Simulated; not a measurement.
# Li2Mg: the cost of one run

Program: an electronic-structure code, driven from Python. Level of theory: DFT LDA, plane waves, PAW. These are calculated values, not measurements.

## 1. Starting point

It takes space group C2/c (No. 15, monoclinic). The conventional cell has a = 9.100 Å, b = 5.302 Å, c = 5.913 Å, α = 90.00°, β = 121.98°, γ = 90.00°. Li (site symmetry 1) has 7 Li at 3.02 to 3.09 Å and 5 Mg at 3.03 to 3.08 Å in its first shell of neighbours. Around Mg (site symmetry 2) lie 10 Li at 3.03 to 3.08 Å and 2 Mg at 3.10 Å.

The script reads li2mg.extxyz:

```xyz
6
Lattice="4.5501072 -2.65110774 0.0 4.5501072 2.65110774 0.0 -3.13166122 0.0 5.01608355" Properties=species:S:1:pos:R:3 pbc="T T T"
Li    5.28756151   -0.44576627    1.23714688
Li    2.24682228   -0.44576627    1.27089489
Li    3.72173090    0.44576627    3.74518866
Li    0.68099167    0.44576627    3.77893667
Mg    2.20136128   -2.18039057    3.76206266
Mg    3.76719189    2.18039057    1.25402089
```

## 2. The code

run_ecut.py reads:

```python
import logging
import sys
import warnings

import dft as az
import pandas as pd

logging.basicConfig(stream=sys.stdout, format="%(levelname)s:%(name)s:%(message)s")
log = logging.getLogger("calc")
log.setLevel(logging.INFO)

params = {
    "xc": "lda",
    "k_spacing": 0.29,
    "width_ev": 0.1,
}


def main() -> None:
    warnings.simplefilter("ignore", az.DeckWarning)

    system = az.Crystal.from_extxyz("li2mg.extxyz")

    calculation = system.calculation()
    calculation = calculation.functional(params["xc"]).kpoints(spacing=params["k_spacing"])
    calculation = calculation.occupations(az.OccupationsMethod.COLD, width=params["width_ev"])

    rows = []
    for value in [250, 325, 400, 475]:
        report = calculation.basis(value).run().report
        rows.append((value, report["free_energy_ev"] / len(report["lattice"]["sites"]), report["n_iterations"], report["n_pw"]))

    table = pd.DataFrame(rows, columns=["cutoff (eV)", "F/atom (eV)", "iterations", "plane waves"])
    print(table.round(5).to_string(index=False))

    for row in rows[:-1]:
        shift = 1000 * (row[1] - rows[-1][1])
        log.info(f"{row[0]}: {shift:+.2f} meV/atom" + ("  (within 5 meV)" if abs(shift) < 5 else ""))


if __name__ == "__main__":
    main()
```

## 3. Running it

The run is started by

```console
python run_ecut.py
```

Q: Estimate wall time and peak memory on 1 thread of Arm Neoverse V1, shared host.

About 14 s, with a peak of 0.5 GiB.
